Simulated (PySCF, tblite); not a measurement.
# C5H14GeN2: geometry, infrared bands and NMR shifts

What infrared bands and NMR shifts should C5H14GeN2 (`C[C@H]1C[C@H]([NH][GeH2][NH2])C1`) show?

Programs: tblite 0.8.0 and PySCF 2.14.0, with density-fitted response routines of our own. Each step states its level of theory. These are calculated values for one molecule in the gas phase, unless marked as measured. Atoms are numbered from 0 throughout.

## (1) Starting geometry

22 atoms, charge 0, multiplicity 1; geometry from: force field or distance geometry start.

Bonds of the start (Å): C0–C1 1.49, C1–C2 1.53, C2–C3 1.50, C3–N4 1.46, N4–Ge5 1.87, Ge5–N6 1.86, C3–C7 1.52, C7–C1 1.49, C0–H8 1.10, C0–H9 1.13, C0–H10 1.11, C1–H11 1.12, C2–H12 1.12, C2–H13 1.09, C3–H14 1.08, N4–H15 1.07, Ge5–H16 1.56, Ge5–H17 1.56, N6–H18 1.05, N6–H19 1.04, C7–H20 1.10, C7–H21 1.10.

## (2) Optimising the geometry with GFN2-xTB

What the job is given:

```
{"job": {"kind": "relax", "xc": "GFN2-xTB", "basis": "xTB"}, "charge": 0, "multiplicity": 1}
C     -2.887700     0.944900     0.032100
C     -1.529200     0.429200     0.369800
C     -1.426300    -1.091000     0.482700
C     -0.057400    -0.983300    -0.116800
N      1.023800    -0.696700     0.819500
Ge     2.589800    -0.639800    -0.198000
N      3.626700     0.831700     0.250300
C     -0.505300     0.347800    -0.709500
H     -2.910300     1.581400    -0.869600
H     -3.614100     0.082100    -0.037900
H     -3.217700     1.567500     0.891400
H     -1.096800     0.873300     1.298000
H     -2.121000    -1.603200    -0.234100
H     -1.518900    -1.473100     1.501200
H      0.163600    -1.751500    -0.850100
H      0.880100     0.296400     1.180400
H      2.226900    -0.605400    -1.715000
H      3.425700    -1.927900     0.088800
H      4.387300     0.928800    -0.472500
H      3.069400     1.703500     0.308900
H     -0.861400     0.158100    -1.736300
H      0.342400     1.046600    -0.685100
```

The run is started by

```console
$ OMP_NUM_THREADS=1 python probes_run.py task.json out
```

The driver reads the jobs from task.json and runs them one after another.

What it wrote:

```text
step      E/eV     max force
  0    -695.79598    2.205
  1    -696.05312    0.817
  2    -696.17111    0.930
  3    -696.27668    0.644
  4    -696.34050    0.479
  5    -696.38029    0.425
  6    -696.41391    0.402
  7    -696.44733    0.417
  8    -696.47892    0.425
  9    -696.50259    0.404
 10    -696.52345    0.423
 11    -696.54576    0.391
 12    -696.57016    0.468
 13    -696.59373    0.433
 14    -696.61261    0.258
 15    -696.62490    0.246
 16    -696.63491    0.303
 17    -696.64793    0.362
 18    -696.66145    0.256
 19    -696.67194    0.235
 20    -696.67837    0.298
 21    -696.68342    0.253
 22    -696.68852    0.167
 23    -696.69775    0.160
 24    -696.70295    0.200
 25    -696.71159    0.218
 26    -696.71864    0.189
 27    -696.72663    0.185
 28    -696.73426    0.220
 29    -696.74249    0.279
 30    -696.75041    0.204
 31    -696.75692    0.182
 32    -696.76177    0.149
 33    -696.76611    0.162
 34    -696.76989    0.119
 35    -696.77279    0.104
 36    -696.77532    0.106
 37    -696.77795    0.158
 38    -696.78048    0.148
 39    -696.78271    0.120
 40    -696.78491    0.118
 41    -696.78773    0.144
 42    -696.79019    0.168
 43    -696.79384    0.157
 44    -696.79676    0.120
 45    -696.79924    0.106
 46    -696.80129    0.117
 47    -696.80322    0.109
 48    -696.80509    0.095
 49    -696.80722    0.129
 50    -696.80928    0.170
 51    -696.81218    0.157
 52    -696.81510    0.121
 53    -696.81766    0.107
 54    -696.81938    0.127
 55    -696.82206    0.129
 56    -696.82448    0.127
 57    -696.82679    0.106
 58    -696.82828    0.157
 59    -696.83013    0.107
 60    -696.83185    0.089
 61    -696.83444    0.120
 62    -696.83566    0.132
 63    -696.83758    0.097
 64    -696.83896    0.071
 65    -696.84030    0.069
 66    -696.84130    0.078
 67    -696.84219    0.064
 68    -696.84290    0.052
 69    -696.84347    0.041
 70    -696.84388    0.050
 71    -696.84420    0.058
 72    -696.84454    0.037
 73    -696.84493    0.034
 74    -696.84527    0.042
 75    -696.84553    0.037
 76    -696.84577    0.032
 77    -696.84600    0.032
 78    -696.84627    0.038
 79    -696.84654    0.037
 80    -696.84680    0.032
 81    -696.84700    0.030
 82    -696.84719    0.034
 83    -696.84740    0.034
 84    -696.84767    0.039
 85    -696.84797    0.042
 86    -696.84826    0.038
 87    -696.84850    0.031
 88    -696.84875    0.044
 89    -696.84906    0.061
 90    -696.84945    0.061
 91    -696.84986    0.044
 92    -696.85030    0.046
 93    -696.85084    0.048
 94    -696.85161    0.082
 95    -696.85265    0.100
 96    -696.85381    0.085
 97    -696.85483    0.094
 98    -696.85575    0.092
 99    -696.85686    0.074
100    -696.85836    0.085
101    -696.86012    0.079
102    -696.86178    0.096
103    -696.86339    0.096
104    -696.86526    0.101
105    -696.86691    0.113
106    -696.86871    0.098
107    -696.87051    0.078
108    -696.87236    0.101
109    -696.87344    0.091
110    -696.87587    0.094
111    -696.87898    0.134
112    -696.88266    0.231
113    -696.88581    0.127
114    -696.88901    0.126
115    -696.89308    0.161
116    -696.89602    0.180
117    -696.89828    0.149
118    -696.89901    0.102
119    -696.90115    0.276
120    -696.90378    0.134
121    -696.90702    0.087
122    -696.91240    0.169
123    -696.91550    0.111
124    -696.91741    0.112
125    -696.91948    0.084
126    -696.92140    0.085
127    -696.92386    0.098
128    -696.92549    0.116
129    -696.92734    0.118
130    -696.92954    0.114
131    -696.93161    0.105
132    -696.93401    0.110
133    -696.93608    0.106
134    -696.93765    0.112
135    -696.93906    0.097
136    -696.94045    0.136
137    -696.94217    0.145
138    -696.94397    0.082
139    -696.94535    0.059
140    -696.94591    0.059
141    -696.94642    0.065
142    -696.94693    0.053
143    -696.94749    0.045
144    -696.94801    0.044
145    -696.94845    0.051
146    -696.94882    0.051
147    -696.94919    0.042
148    -696.94955    0.041
149    -696.94981    0.040
150    -696.95000    0.044
151    -696.95020    0.044
152    -696.95050    0.045
153    -696.95094    0.050
154    -696.95149    0.055
155    -696.95206    0.057
156    -696.95263    0.051
157    -696.95317    0.047
158    -696.95362    0.036
159    -696.95394    0.034
160    -696.95416    0.025
161    -696.95428    0.022
162    -696.95437    0.017
163    -696.95446    0.019
164    -696.95455    0.018
165    -696.95467    0.023
166    -696.95481    0.025
167    -696.95494    0.022
168    -696.95507    0.022
169    -696.95522    0.027
170    -696.95538    0.030
171    -696.95553    0.031
172    -696.95563    0.028
173    -696.95572    0.027
174    -696.95580    0.025
175    -696.95592    0.026
176    -696.95605    0.030
177    -696.95618    0.025
178    -696.95629    0.025
179    -696.95642    0.024
180    -696.95661    0.042
181    -696.95690    0.051
182    -696.95722    0.041
183    -696.95747    0.039
184    -696.95762    0.024
185    -696.95772    0.028
186    -696.95781    0.022
187    -696.95787    0.017
188    -696.95793    0.018
189    -696.95799    0.018
190    -696.95805    0.020
191    -696.95810    0.016
192    -696.95816    0.016
193    -696.95822    0.016
194    -696.95830    0.020
195    -696.95839    0.021
196    -696.95850    0.025
197    -696.95863    0.026
198    -696.95882    0.037
199    -696.95905    0.040
200    -696.95929    0.032
201    -696.95948    0.028
202    -696.95962    0.032
203    -696.95978    0.045
204    -696.95993    0.040
205    -696.96006    0.022
206    -696.96014    0.017
207    -696.96020    0.018
208    -696.96026    0.023
209    -696.96032    0.016
210    -696.96036    0.011
211    -696.96038    0.008
```

Relaxation path: (not every step is listed)

```
step  energy from step 0 (eV)  largest force (eV/Å)
   0                   0.0000                2.2052
   1                  -0.2571                0.8166
   2                  -0.3751                0.9300
   3                  -0.4807                0.6443
   4                  -0.5445                0.4789
   5                  -0.5843                0.4249
   6                  -0.6179                0.4024
   7                  -0.6513                0.4172
   8                  -0.6829                0.4250
  27                  -0.9307                0.1847
  46                  -1.0053                0.1166
  65                  -1.0443                0.0686
  84                  -1.0517                0.0392
 103                  -1.0674                0.0955
 122                  -1.1164                0.1695
 141                  -1.1504                0.0651
 160                  -1.1582                0.0253
 179                  -1.1604                0.0237
 198                  -1.1628                0.0371
 206                  -1.1642                0.0172
 207                  -1.1642                0.0185
 208                  -1.1643                0.0231
 209                  -1.1643                0.0159
 210                  -1.1644                0.0112
 211                  -1.1644                0.0078
```

Distances of close pairs at the start and the end, largest changes first:

| bond | before (Å) | after (Å) | change (Å) |
| --- | --- | --- | --- |
| N4–Ge5 | 1.868 | 1.807 | -0.061 |
| N4–H15 | 1.066 | 1.012 | -0.054 |
| C1–C7 | 1.490 | 1.541 | +0.051 |
| Ge5–H17 | 1.562 | 1.513 | -0.049 |
| C2–C3 | 1.498 | 1.546 | +0.047 |
| Ge5–H16 | 1.560 | 1.514 | -0.046 |
| Ge5–N6 | 1.855 | 1.810 | -0.045 |
| N6–H18 | 1.054 | 1.009 | -0.045 |

The final coordinates are the input of the step that follows.

## (3) Harmonic vibrations with GFN2-xTB

What the job is given:

```
{"job": {"kind": "ir", "xc": "GFN2-xTB", "basis": "xTB"}, "charge": 0, "multiplicity": 1}
C     -3.267441     0.082051    -0.186243
C     -1.977029     0.576944     0.443442
C     -0.966947    -0.536771     0.776931
C     -0.054347    -0.045555    -0.369702
N      1.320090     0.246218    -0.072100
Ge     2.657276    -0.965012    -0.178924
N      4.125816     0.020907     0.205353
C     -0.972539     1.178686    -0.557989
H     -3.860900     0.920788    -0.544934
H     -3.052127    -0.573012    -1.027363
H     -3.858199    -0.471668     0.541248
H     -2.211716     1.231193     1.285990
H     -1.341831    -1.553463     0.675094
H     -0.499407    -0.426655     1.754609
H     -0.066590    -0.720473    -1.228859
H      1.392392     0.881261     0.712815
H      2.552717    -1.548851    -1.571738
H      2.674385    -2.099052     0.822690
H      5.008287    -0.466884     0.245809
H      4.248510     0.857758    -0.347463
H     -1.351899     1.329413    -1.566306
H     -0.508911     2.101562    -0.213994
```

What it wrote:

```text
mode    cm-1     km/mol
  1      29.9      0.06
  2      51.3      0.56
  3      54.5      0.73
  4     117.6      0.16
  5     186.7      8.28
  6     220.9      0.90
  7     226.7     16.04
  8     257.7      8.56
  9     317.3      4.14
 10     404.9      4.16
 11     435.5     11.79
 12     477.8     62.82
 13     532.0    207.57
 14     539.5    110.89
 15     595.3     77.61
 16     643.9    190.49
 17     667.9     71.25
 18     714.6     44.50
 19     726.7     38.46
 20     802.2    225.75
 21     843.8     54.80
 22     844.8     98.14
 23     870.5      2.58
 24     936.0      2.43
 25     962.3      2.97
 26     965.7      1.50
 27     993.6      4.05
 28    1056.9     14.28
 29    1063.4      3.21
 30    1126.4     37.06
 31    1128.6      3.22
 32    1173.7    115.75
 33    1204.9      1.01
 34    1230.1      2.18
 35    1235.9      0.36
 36    1239.6      1.80
 37    1252.0      5.64
 38    1266.2      3.65
 39    1333.5      9.82
 40    1370.2     93.81
 41    1409.7      2.56
 42    1465.3      0.57
 43    1477.3      0.34
 44    1494.9     30.57
 45    1500.4      2.11
 46    1503.9      1.02
 47    1874.7    233.62
 48    1893.1    634.41
 49    2939.9     42.12
 50    2950.8     37.81
 51    2995.0     32.97
 52    3002.8     31.31
 53    3006.0     68.78
 54    3012.0     30.43
 55    3024.1     56.27
 56    3028.5     50.39
 57    3037.3     40.22
 58    3388.3      7.89
 59    3429.1      1.32
 60    3462.7      2.25
```

Which atoms move in the most intense modes:

```
cm⁻¹  km/mol                                  atoms
 532   207.6  N6 24 %, H17 20 %, H19 18 %, H18 14 %
 540   110.9                      H15 45 %, N4 32 %
 644   190.5  H16 26 %, H17 18 %, H15 14 %, N4 10 %
 802   225.8  H19 34 %, H18 27 %, H17 16 %, N6 11 %
 845    98.1                     H17 33 %, H16 31 %
1174   115.8             N4 28 %, H14 27 %, C3 26 %
1875   233.6                     H16 54 %, H17 45 %
1893   634.4                     H17 54 %, H16 45 %
```

## (4) NMR shieldings: PBE0/pcSseg-1

Settings changed since step 3:

```diff
@@ -1,2 +1,2 @@
-{"job": {"kind": "ir", "xc": "GFN2-xTB", "basis": "xTB"}, "charge": 0, "multiplicity": 1}
+{"job": {"kind": "nmr", "xc": "PBE0", "basis": "pcSseg-1"}, "charge": 0, "multiplicity": 1}
 C     -3.267441     0.082051    -0.186243
```

Level: GIAO PBE0/pcSseg-1 NMR shielding, non-relativistic, gas phase.

What it wrote:

```text
coarse grid: 78168 points
cycle   1  E = -2384.4444838658  dE =  2.254e-01  |g| = 1.025e+00  |ddm| = 4.246e+00
cycle   2  E = -2384.3596416518  dE =  8.484e-02  |g| = 1.177e+00  |ddm| = 1.346e+00
cycle   3  E = -2384.5625535772  dE = -2.029e-01  |g| = 1.418e-01  |ddm| = 8.972e-01
cycle   4  E = -2384.5664535742  dE = -3.900e-03  |g| = 5.382e-02  |ddm| = 1.501e-01
cycle   5  E = -2384.5669774182  dE = -5.238e-04  |g| = 9.400e-03  |ddm| = 4.874e-02
cycle   6  E = -2384.5669955179  dE = -1.810e-05  |g| = 3.324e-03  |ddm| = 1.125e-02
cycle   7  E = -2384.5669977052  dE = -2.187e-06  |g| = 7.879e-04  |ddm| = 2.914e-03
final grid: 166272 points
cycle   8  E = -2384.5669972792  dE = -2.284e-09  |g| = 1.084e-03  |ddm| = 2.757e-03
cycle   9  E = -2384.5669969577  dE =  3.215e-07  |g| = 1.661e-03  |ddm| = 2.057e-03
cycle  10  E = -2384.5669975219  dE = -5.642e-07  |g| = 9.121e-05  |ddm| = 1.265e-03
cycle  11  E = -2384.5669975238  dE = -1.945e-09  |g| = 2.004e-05  |ddm| = 1.023e-04
cycle  12  E = -2384.5669975239  dE = -5.366e-11  |g| = 3.340e-06  |ddm| = 1.600e-05
converged SCF energy = -2384.5669975239

GIAO shielding tensors (ppm)
atom      isotropic    diamagn.    paramagn.     s11        s22        s33       span
  0 C      161.526     245.811     -84.285    147.191    154.201    183.186     35.995
  1 C      165.071     253.911     -88.840    156.122    168.956    170.135     14.013
  2 C      142.418     250.488    -108.070    121.351    132.774    173.130     51.779
  3 C      139.866     244.161    -104.295    114.089    147.524    157.985     43.896
  4 N      208.610     326.118    -117.508    163.437    204.772    257.622     94.186
  5 Ge    1363.367    2756.454   -1393.087   1288.761   1333.808   1467.531    178.770
  6 N      264.769     315.088     -50.319    218.555    268.451    307.300     88.746
  7 C      144.336     249.985    -105.649    125.134    133.224    174.648     49.514
  8 H       30.522      27.897       2.625     26.144     27.842     37.579     11.435
  9 H       30.782      30.138       0.644     26.917     30.236     35.193      8.276
 10 H       30.531      28.136       2.394     26.228     27.861     37.503     11.275
 11 H       29.623      32.533      -2.910     24.278     29.336     35.255     10.977
 12 H       29.680      33.047      -3.367     26.039     29.174     33.828      7.790
 13 H       29.877      33.241      -3.364     26.495     30.059     33.078      6.583
 14 H       28.401      33.204      -4.803     22.923     30.068     32.212      9.289
 15 H       31.662      36.418      -4.756     22.450     33.866     38.670     16.220
 16 H       26.658      29.989      -3.331     19.945     22.051     37.979     18.033
 17 H       26.573      29.391      -2.817     19.796     21.838     38.086     18.291
 18 H       32.056      27.143       4.914     23.430     26.912     45.826     22.396
 19 H       31.808      30.866       0.941     23.292     28.649     43.482     20.190
 20 H       29.578      32.312      -2.734     26.194     28.309     34.233      8.038
 21 H       29.782      32.797      -3.015     26.491     29.522     33.333      6.843
```

Run time: 61 s. Hardware: 1 thread of Arm Neoverse V1, shared host; peak memory 1.1 GiB.

The references, computed at this level on geometries of the same kind, shield at (ppm): 1H TMS 31.72, 13C TMS 186.9, 15N NH3 267.7, 73Ge GeMe4 1331. Their shielding less the atom's gives the shift. The references are single molecules in the gas phase, so shifts against H2O, NH3, PH3, H3PO4 or CFCl3 are not on the usual liquid scales and can be off by tens of ppm. Atoms listed in one row are averaged.

| atoms | environment | σ (ppm) | δ (ppm) |
| --- | --- | --- | --- |
| C3 | sp3 CH bonded to N | 139.9 | 47.1 |
| C2, C7 | sp3 CH2 in a ring | 143.4 | 43.5 |
| C0 | methyl carbon | 161.5 | 25.4 |
| C1 | sp3 CH in a ring | 165.1 | 21.9 |
| H16, H17 | hydrogen on a germanium bonded to 2 N | 26.62 | 5.10 |
| H14 | hydrogen on an sp3 CH bonded to N | 28.40 | 3.32 |
| H11 | hydrogen on an sp3 CH in a ring | 29.62 | 2.09 |
| H12, H20 | hydrogen on an sp3 CH2 in a ring | 29.63 | 2.09 |
| H13, H21 | hydrogen on an sp3 CH2 in a ring | 29.83 | 1.89 |
| H8, H9, H10 | hydrogen on a methyl carbon | 30.61 | 1.11 |
| H15 | hydrogen on a nitrogen bonded to C, Ge | 31.66 | 0.06 |
| H18, H19 | hydrogen on a nitrogen bonded to Ge | 31.93 | -0.21 |
| N4 | nitrogen bonded to C, Ge, H | 208.6 | 59.1 |
| N6 | nitrogen bonded to Ge, 2 H | 264.8 | 3.0 |
| Ge5 | germanium bonded to 2 N, 2 H | 1363 | -32 |

The run also stored atomic charges by several schemes (e):

| atoms | Mulliken | IAO | Hirshfeld | ESP fit |
| --- | --- | --- | --- | --- |
| C0 | -0.20 | -0.42 | -0.12 | -0.63 |
| C1 | -0.40 | -0.10 | -0.02 | 0.59 |
| C2, C7 | -0.05 | -0.29 | -0.08 | -0.60 |
| C3 | -0.11 | 0.00 | 0.02 | 0.53 |
| N4 | -0.69 | -0.64 | -0.25 | -0.81 |
| Ge5 | 0.77 | 0.89 | 0.41 | 0.70 |
| N6 | -0.67 | -0.81 | -0.33 | -1.00 |

Mayer bond orders: C0–C1 1.02, C1–C2 1.01, C2–C3 1.00, C3–N4 0.95, N4–Ge5 0.90, Ge5–N6 0.96, C3–C7 1.01, C7–C1 1.01.

Ring of atoms C1, C2, C3, C7: NICS(0) -0.6, NICS(1) -0.5, NICS(1)zz 3.5 ppm (means of both faces).

## (5) Summary of results

| quantity | value |
| --- | --- |
| strongest single infrared mode (GFN2-xTB) | 1893 cm⁻¹, 634 km/mol |
| zero-point energy (GFN2-xTB) | 114.4 kcal/mol |
| 13C shifts against TMS (PBE0/pcSseg-1, means over atoms taken as alike) | 47.1, 43.5, 25.4, 21.9 ppm |
| 1H shifts against TMS (PBE0/pcSseg-1, means over atoms taken as alike) | 5.10, 3.32, 2.09, 2.09, 1.89, 1.11, 0.06, -0.21 ppm |
| 15N shifts against NH3 (PBE0/pcSseg-1) | 59.1, 3.0 ppm |
| 73Ge shifts against GeMe4 (PBE0/pcSseg-1) | -32 ppm |

**Reading.** The optimisation took 211 steps and gained 1.164 eV; among the close pairs (by a distance rule), N4–Ge5 changed most, from 1.868 to 1.807 Å. No mode is imaginary among the 60: a minimum at this level. The strongest single mode, at 1893 cm⁻¹, moves mainly H17 and H16. GFN2-xTB is a fitted tight-binding method: band positions and strengths are rough. Its intensities can rank the bands wrongly. At PBE0/pcSseg-1: The largest span, 179 ppm, is at Ge5, where the paramagnetic term is -1393 ppm. Spin-orbit coupling is left out, which matters for shieldings and couplings at and beside the heavy atoms.
